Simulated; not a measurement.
**TlAs7: a short molecular-dynamics run**

What does TlAs7 do over 40 steps of 1 fs at constant energy, with velocities drawn for 900 K? The cell is a partly substituted structure of 8 atoms, taken as it stands, without a relaxation.

Program: an electronic-structure code. Level of theory: DFT PBE, plane waves, PAW, scalar-relativistic, no spin polarisation. These are calculated values, not measurements.

### Step 1. Starting point

The cell holds 8 atoms (As7Tl): a = 4.331 Å, b = 4.427 Å, c = 12.223 Å, α = 80.28°, β = 100.20°, γ = 119.57°.

Coordinates:

```
Tl As
1.0
     4.33052   -0.01121    0.00143
    -2.17497    3.85632   -0.02259
    -2.16457    1.21966   11.96754
Tl As
1 7
Direct
  0.50594 0.51114 0.50477
  0.09164 0.91423 0.25894
  0.92170 0.08548 0.73921
  0.30811 0.68871 0.90889
  0.71287 0.31501 0.09675
  0.21435 0.75771 0.69494
  0.76424 0.24280 0.30913
  0.98360 0.97885 0.99746
```

### Step 2. Dynamics

Contents of input.yaml:

```yaml
crystal:
  lattice:
    - [4.330521, -0.011214, 0.001427]
    - [-2.174972, 3.856322, -0.022592]
    - [-2.164572, 1.219656, 11.967537]
  atoms:
    - { symbol: Tl, position: [0.505945, 0.51114, 0.504767] }
    - { symbol: As, position: [0.091637, 0.914227, 0.258944] }
    - { symbol: As, position: [0.921704, 0.085477, 0.739205] }
    - { symbol: As, position: [0.308109, 0.688714, 0.908893] }
    - { symbol: As, position: [0.712869, 0.315013, 0.096753] }
    - { symbol: As, position: [0.214352, 0.757711, 0.694936] }
    - { symbol: As, position: [0.764239, 0.242796, 0.30913] }
    - { symbol: As, position: [0.983605, 0.978851, 0.99746] }
kpoints:
  mp_grid: { grid: [4, 4, 2] }
magnetization:
  spin_polarized: false
scf:
  occupations: { method: gaussian, width: 0.05 }
  initial_density: { chi_scale: 0.0 }
hamiltonian:
  pseudopotentials: { kind: paw, source: jth }
  xc: pbe
basis:
  ecutwfc: 420
md:
  timestep: 1.0
  n_steps: 40
  ensemble: nve
  temperature: 900.0
  initial_velocities: maxwell_boltzmann
  seed: 209149
```

Run with:

```
dft run input.yaml --threads 2 --pin off --max-ram 2560MiB --backend cpu --events-out ev --progress --plain --runs-dir out
```

Standard output (excerpt; [...] marks lines left out):

```text
Warning: md: disabling space-group detection — thermal motion breaks the input geometry's symmetry, so no spatial operation reduces the k-mesh or symmetrises the density; time reversal is kept, so that k and −k are solved as one point where they differ and the mesh holds both, and exact [...]
Warning: basis.ecutwfc = 420 eV is below the records' recommended 1800 eV, and the density's cutoff is lower with it unless basis.ecutrho_ratio is high enough to keep the records' density cutoff: compare with a run at a higher cutoff
Warning: <dir> the checks of this Tl dataset prove no rule for summing its radial tables, as where they were carried onto another mesh than they were made on, and Gregory's rule is taken, under which a leading mesh point left out moves its sums only by what lay on the interval it spanned. [...]
Warning: <dir> the checks of this As dataset prove no rule for summing its radial tables, as where they were carried onto another mesh than they were made on, and Gregory's rule is taken, under which a leading mesh point left out moves its sums only by what lay on the interval it spanned. [...]
Warning: RAYON_NUM_THREADS=2 ignored (pool sized by the plan → 2); use --threads N
[...]
Pseudopotentials: kind: paw
Pseudopotential: Tl, paw, valence charge 13, recommended cutoff 1800 eV (normal), Tl.paw
Pseudopotential: As, paw, valence charge 15, recommended cutoff 1350 eV (normal), As.paw
Functional definition: PBE
[...]
Crystal: 8 atoms, lattice volume = 199.691 Å³
Basis set: ecut = 420 eV, 3929 PW (Γ), exchange–correlation on 60×60×180 points (8 copies of the dense FFT grid, shifted against one another)
Bands: 71, of which v1, the nominal top of the filled ones, is band 59 counted from 1 (58 counted from 0)
Symmetry: 1 space group operations
k-points: 20 of 32 (time reversal used)
[...]
SCF iter   1: F=—  HF=-45360.936198 eV  |F-HF|=—  |Δ(HF+E_count)|=         —  Δρ=1.69e-2  dr2=1.83e0  ethr=3.10e-3  ⟨swp⟩=7.1  Hψ=6594  notcnv=0  defer=5
[...]
md step     0: t =     0.00 fs  T =   900.0 K  F+E_penalty+E_count = -45360.64937548 eV  E_kin = 0.814338 eV  conserved = -45359.83503749 eV  (9 SCF iters)
[...]
md step    10: t =    10.00 fs  T =   882.3 K  F+E_penalty+E_count = -45360.63338230 eV  E_kin = 0.798363 eV  conserved = -45359.83501931 eV  (6 SCF iters)
[...]
md step    20: t =    20.00 fs  T =   821.7 K  F+E_penalty+E_count = -45360.57846144 eV  E_kin = 0.743490 eV  conserved = -45359.83497189 eV  (6 SCF iters)
[...]
md step    30: t =    30.00 fs  T =   771.1 K  F+E_penalty+E_count = -45360.53272841 eV  E_kin = 0.697744 eV  conserved = -45359.83498392 eV  (6 SCF iters)
[...]
md step    39: t =    39.00 fs  T =   735.1 K  F+E_penalty+E_count = -45360.50007135 eV  E_kin = 0.665092 eV  conserved = -45359.83497957 eV  (2 SCF iters)
[...]
md step    40: t =    40.00 fs  T =   731.7 K  F+E_penalty+E_count = -45360.49702443 eV  E_kin = 0.662046 eV  conserved = -45359.83497808 eV  (5 SCF iters)
SCF converged after 5 iterations
Free energy (F): -45360.497024 eV
[...]
E sigma→0 (E₀):  -45360.496406 eV
Entropy (-TS):   -0.001238 eV (-0.155 meV/atom)
Fermi energy:    9.057976 eV
[...]
--- Forces (eV/Å), atoms counted from 1 ---
  atom   1  Tl    -0.00429701    -0.16061652    -0.15303432
  atom   2  As    -0.03080803     0.79775523    -0.38447826
  atom   3  As     0.26717694     0.33236103     0.33330636
  atom   4  As    -0.00144476     0.10022026    -0.54527247
  atom   5  As    -0.29325490    -0.18598178     0.62069719
  atom   6  As    -0.39670233    -0.28520681    -0.05459656
  atom   7  As     0.18016853    -1.00576208     0.11158878
  atom   8  As     0.27915970     0.40722826     0.07179169
[...]
--- MD trajectory: 40 steps, t = 0.0 → 40.0 fs ---
  final state: T = 731.7 K   F+E_penalty+E_count = -45360.49702443 eV   E_kin = 0.662046 eV
  conserved energy: peak-to-peak 6.725e-5 eV (8.406e-6 eV/atom) over 40.0 fs
```

Run time: 1.9 min. Hardware: 2 threads of Intel Xeon 6975P-C (Granite Rapids), shared host; peak memory 0.72 GiB.

### Step 3. The trajectory

One step in 3; energies are changes from step 0; msd is the mean square displacement from the start, the centre of mass held:

```
time (fs)  T (K)  potential energy change (meV/atom)  total energy change (meV/atom)  msd As (Å²)  msd Tl (Å²)
      0.0    900                                 0.0                            0.00        0.000        0.000
      3.0    902                                -0.2                            0.00        0.000        0.000
      6.0    898                                 0.3                            0.00        0.001        0.000
      9.0    887                                 1.5                            0.00        0.002        0.001
     12.0    872                                 3.2                            0.00        0.004        0.001
     15.0    853                                 5.3                            0.01        0.006        0.002
     18.0    834                                 7.5                            0.01        0.009        0.002
     21.0    816                                 9.5                            0.01        0.011        0.003
     24.0    799                                11.4                            0.01        0.015        0.004
     27.0    785                                13.1                            0.01        0.019        0.005
     30.0    771                                14.6                            0.01        0.023        0.007
     33.0    758                                16.0                            0.01        0.027        0.008
     36.0    746                                17.4                            0.01        0.032        0.010
     39.0    735                                18.7                            0.01        0.037        0.011
     40.0    732                                19.0                            0.01        0.039        0.012
```

time (fs), T (K) and a bar:
```
      0.0        900 ##############################
      2.0        902 ##############################
      3.0        902 ##############################
      5.0        900 ##############################
      7.0        895 #############################
      9.0        887 ###########################
     10.0        882 ###########################
     12.0        872 #########################
     14.0        860 ######################
     16.0        847 ####################
     17.0        840 ###################
     19.0        828 #################
     21.0        816 ###############
     23.0        805 #############
     24.0        799 ############
     26.0        789 ##########
     28.0        780 ########
     30.0        771 #######
     31.0        767 ######
     33.0        758 #####
     35.0        750 ###
     37.0        742 ##
     38.0        739 #
     40.0        732
```

### Step 4. Snapshots as a file

Positions (Å) and forces (eV/Å):

```xyz
8
Lattice="4.331 -0.011 0.001 -2.175 3.856 -0.023 -2.165 1.220 11.968" Properties=species:S:1:pos:R:3:forces:R:3 pbc="T T T" time_fs=5.0 T=900 dE=0.0002
Tl   -0.011    2.594    6.032   -0.026   -0.016   -0.084
As   -2.162    3.810    3.078   -0.233    0.241    0.047
As    2.196    1.182    8.856   -0.259    0.300    0.011
As   -2.125    3.757   10.868   -0.077   -0.232   -0.118
As    2.195    1.336    1.136   -0.074   -0.058    0.016
As   -2.208    3.766    8.277    0.285   -0.167   -0.166
As    2.103    1.316    3.693    0.324   -0.251    0.220
As   -0.030    4.994   11.936    0.059    0.183    0.075
8
Lattice="4.331 -0.011 0.001 -2.175 3.856 -0.023 -2.165 1.220 11.968" Properties=species:S:1:pos:R:3:forces:R:3 pbc="T T T" time_fs=10.0 T=882 dE=0.0160
Tl   -0.008    2.608    6.035   -0.027   -0.018   -0.102
As   -2.173    3.781    3.077   -0.208    0.394   -0.004
As    2.185    1.145    8.866   -0.127    0.400    0.060
As   -2.119    3.752   10.874   -0.067   -0.191   -0.201
As    2.197    1.347    1.120   -0.092   -0.087    0.129
As   -2.192    3.765    8.253    0.150   -0.292   -0.120
As    2.095    1.327    3.692    0.308   -0.443    0.165
As   -0.032    5.009   11.955    0.064    0.237    0.073
8
Lattice="4.331 -0.011 0.001 -2.175 3.856 -0.023 -2.165 1.220 11.968" Properties=species:S:1:pos:R:3:forces:R:3 pbc="T T T" time_fs=15.0 T=853 dE=0.0424
Tl   -0.006    2.621    6.037   -0.025   -0.027   -0.126
As   -2.185    3.753    3.076   -0.145    0.491   -0.087
As    2.174    1.109    8.876   -0.012    0.453    0.140
As   -2.113    3.747   10.879   -0.049   -0.150   -0.274
As    2.199    1.358    1.105   -0.115   -0.125    0.240
As   -2.174    3.763    8.229    0.027   -0.369   -0.105
As    2.088    1.336    3.691    0.248   -0.578    0.132
As   -0.034    5.024   11.974    0.071    0.305    0.080
8
Lattice="4.331 -0.011 0.001 -2.175 3.856 -0.023 -2.165 1.220 11.968" Properties=species:S:1:pos:R:3:forces:R:3 pbc="T T T" time_fs=20.0 T=822 dE=0.0709
Tl   -0.004    2.635    6.039   -0.022   -0.051   -0.141
As   -2.197    3.726    3.075   -0.078    0.504   -0.163
As    2.163    1.074    8.887    0.060    0.401    0.204
As   -2.108    3.741   10.883   -0.038   -0.115   -0.355
As    2.201    1.368    1.090   -0.158   -0.152    0.366
As   -2.157    3.760    8.205   -0.053   -0.332   -0.102
As    2.081    1.344    3.690    0.185   -0.621    0.104
As   -0.035    5.041   11.994    0.104    0.366    0.087
8
Lattice="4.331 -0.011 0.001 -2.175 3.856 -0.023 -2.165 1.220 11.968" Properties=species:S:1:pos:R:3:forces:R:3 pbc="T T T" time_fs=25.0 T=794 dE=0.0958
Tl   -0.001    2.648    6.041   -0.023   -0.081   -0.134
As   -2.210    3.701    3.074   -0.072    0.532   -0.239
As    2.152    1.040    8.898    0.118    0.289    0.259
As   -2.102    3.735   10.886   -0.039   -0.067   -0.423
As    2.202    1.378    1.077   -0.200   -0.176    0.468
As   -2.140    3.755    8.181   -0.135   -0.232   -0.106
As    2.076    1.349    3.690    0.195   -0.678    0.090
As   -0.036    5.058   12.014    0.157    0.412    0.085
8
Lattice="4.331 -0.011 0.001 -2.175 3.856 -0.023 -2.165 1.220 11.968" Properties=species:S:1:pos:R:3:forces:R:3 pbc="T T T" time_fs=30.0 T=771 dE=0.1166
Tl    0.001    2.661    6.043   -0.022   -0.110   -0.132
As   -2.223    3.678    3.071   -0.071    0.590   -0.303
As    2.142    1.007    8.910    0.164    0.241    0.296
As   -2.097    3.729   10.887   -0.036   -0.013   -0.475
As    2.203    1.387    1.065   -0.236   -0.190    0.544
As   -2.123    3.750    8.156   -0.215   -0.189   -0.097
As    2.071    1.352    3.690    0.209   -0.763    0.085
As   -0.036    5.077   12.035    0.207    0.434    0.082
8
Lattice="4.331 -0.011 0.001 -2.175 3.856 -0.023 -2.165 1.220 11.968" Properties=species:S:1:pos:R:3:forces:R:3 pbc="T T T" time_fs=35.0 T=750 dE=0.1356
Tl    0.003    2.674    6.044   -0.014   -0.135   -0.141
As   -2.235    3.657    3.068   -0.054    0.694   -0.349
As    2.132    0.976    8.923    0.216    0.280    0.317
As   -2.092    3.723   10.887   -0.021    0.041   -0.512
As    2.202    1.396    1.055   -0.267   -0.193    0.591
As   -2.108    3.744    8.130   -0.305   -0.232   -0.078
As    2.066    1.353    3.691    0.199   -0.886    0.095
As   -0.036    5.098   12.055    0.246    0.431    0.077
8
Lattice="4.331 -0.011 0.001 -2.175 3.856 -0.023 -2.165 1.220 11.968" Properties=species:S:1:pos:R:3:forces:R:3 pbc="T T T" time_fs=40.0 T=732 dE=0.1524
Tl    0.005    2.687    6.046   -0.004   -0.161   -0.153
As   -2.249    3.638    3.064   -0.031    0.798   -0.384
As    2.123    0.945    8.937    0.267    0.332    0.333
As   -2.086    3.716   10.886   -0.001    0.100   -0.545
As    2.201    1.404    1.047   -0.293   -0.186    0.621
As   -2.093    3.738    8.105   -0.397   -0.285   -0.055
As    2.062    1.351    3.692    0.180   -1.006    0.112
As   -0.035    5.119   12.076    0.279    0.407    0.072
```

### Step 5. Summary of results

| quantity | value |
| --- | --- |
| length | 40 steps of 1 fs |
| temperature, first and last step | 900 and 732 K |
| temperature, second half | mean 773 K, from 732 to 822 K |
| potential energy, second half | +14 meV/atom from the start |
| largest change of the total energy | 0.01 meV/atom |
| mean square displacement, second half | As 0.023, Tl 0.007 Å² |

In words: The temperature starts at 900 K and averages 773 K in the second half, where it still falls, from 822 to 732 K. The total energy strays from its start by at most 0.01 meV/atom, under 0.1 % of the mean kinetic energy, which is good for a step of 1 fs. The farthest move is 0.30 Å, and the mean nearest distance 2.5 Å: no atom has changed site so far. Settings off the usual here: scf.occupations.method, scf.occupations.width, scf.initial_density.chi_scale, hamiltonian.pseudopotentials. 40 fs on 8 atoms is far too short and small for converged averages. The log warns that the cutoff is below the recommended one: the forces carry a basis error.
